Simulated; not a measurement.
# Ti3Pt: one candidate structure, part 2 of 2

Aim: relax Ti3Pt from this start, TiAl3 (D0_22) type (I4/mmm, No. 139), and see where it ends.

DFT PBE, scalar-relativistic, plane waves, PAW. The steps go on from the part before.

## 4. Changing settings: ecutrho_ratio 8, scf.algorithm direct_min, eigensolver.kind davidson

input.yaml

```yaml
crystal:
  lattice:
    - [-1.907167337, 1.907167337, 4.4785326595]
    - [1.907167337, -1.907167337, 4.4785326595]
    - [1.907167337, 1.907167337, -4.4785326595]
  atoms:
    - { symbol: Ti, position: [0.5, 0.5, 0.0] }
    - { symbol: Ti, position: [0.25, 0.75, 0.5] }
    - { symbol: Ti, position: [0.75, 0.25, 0.5] }
    - { symbol: Pt, position: [0.0, 0.0, 0.0] }
basis:
  ecutwfc: 420
  ecutrho_ratio: 8
kpoints:
  mp_grid: { grid: [16, 16, 16] }
hamiltonian:
  xc: pbe
scf:
  occupations: { method: gaussian, width: 0.1 }
  algorithm: direct_min
  eigensolver: { kind: davidson }
output:
  forces: true
  eigenvalues: true
  stress: true
```

The run is started by

```sh
> dft run input.yaml --threads 1 --pin off --max-ram 2560MiB --backend cpu --events-out ev --progress --plain --runs-dir out
```

Log, cut to the lines that bear on the results:

```text
Warning: RAYON_NUM_THREADS=1 ignored (pool sized by the plan → 1); use --threads N
[...]
Pseudopotentials: kind: paw
Pseudopotential: Ti, paw, valence charge 12, recommended cutoff 420 eV (normal), Ti.paw
Pseudopotential: Pt, paw, valence charge 18, recommended cutoff 420 eV (normal), Pt.paw
Functional definition: PBE
[...]
Crystal: 4 atoms, lattice volume = 65.159 Å³
Basis set: ecut = 420 eV, 1283 PW (Γ), exchange–correlation on 100×100×100 points (8 copies of the dense FFT grid, shifted against one another)
Bands: 33, of which v1, the nominal top of the filled ones, is band 27 counted from 1 (26 counted from 0)
Symmetry: 16 space group operations
Space group: I4/mmm (ITA 139), of the structure as read, at distance tolerance 4.0e-5 Å
k-points: 349 of 4096
[...]
SCF iter   1: F=—  HF=-20023.975585 eV  |F-HF|=—  |Δ(HF+E_count)|=         —  Δρ=1.14e-2  dr2=1.68e-1  ethr=1.77e-3  ⟨swp⟩=5.1  Hψ=45625  notcnv=1
[...]
SCF converged after 6 iterations
Stability not checked: this state was not tested for a lower state beside it, because a direct minimisation reached the state, and no test of it is asked (direct_minimisation; see scf.lower_state_search)
Free energy (F): -20023.966237 eV
[...]
E sigma→0 (E₀):  -20023.952451 eV
Entropy (-TS):   -0.027571 eV (-6.893 meV/atom)
Fermi energy:    16.069356 eV
[...]
--- Forces (eV/Å), atoms counted from 1 ---
  atom   1  Ti    -0.00000000     0.00000000     0.00000000
  atom   2  Ti     0.00000000     0.00000000     0.00000000
  atom   3  Ti    -0.00000000    -0.00000000     0.00000000
  atom   4  Pt    -0.00000000     0.00000000    -0.00000000
[...]
--- Stress (GPa, compression-positive) ---
        0.000774       0.000000       0.000000
        0.000000       0.000774      -0.000000
        0.000000       0.000000       0.015055
  P = ⅓ Tr σ = 0.0055 GPa (0.055 kbar)
--- Band table (eV; the first three rows and the last of 349) ---
[...]
```

Wall time 3.8 min (1 thread of Arm Neoverse V1, shared host); peak memory 1.7 GiB.

```tsv
run	ending	energy change	pressure (GPa)	gap (eV)	force (eV/Å)	cycles	time
step 3	converged	0	0.0	0.00	0.00	-	5.3 min
variant	converged	0.0 meV/atom	0.0	0.00	0.00	6	3.8 min
```

Changing the numerical grids and solver hardly moves the energy: 0.0 meV/atom.

## 5. Results

The summary covers parts 1 to 2. Changes of volume or cell count from the first structure of part 1.

Formation energies count from the elements, computed with the same settings in runs not shown here.

| quantity | value |
| --- | --- |
| cell (conventional) | a = 3.814 Å, b = 3.814 Å, c = 8.957 Å, α = 90.00°, β = 90.00°, γ = 90.00° |
| space group | I4/mmm (No. 139) |
| volume | 16.29 Å³/atom |
| gap on the mesh | none (metal) |
| formation energy from the elements | -0.484 eV/atom |

The space group stayed I4/mmm, and from the first guess the volume went from 15.96 to 16.29 Å³/atom. With -0.48 eV/atom it lies under the elements, which doesn't yet make it stable against other compounds of them. The runs treat Pt without spin-orbit coupling.
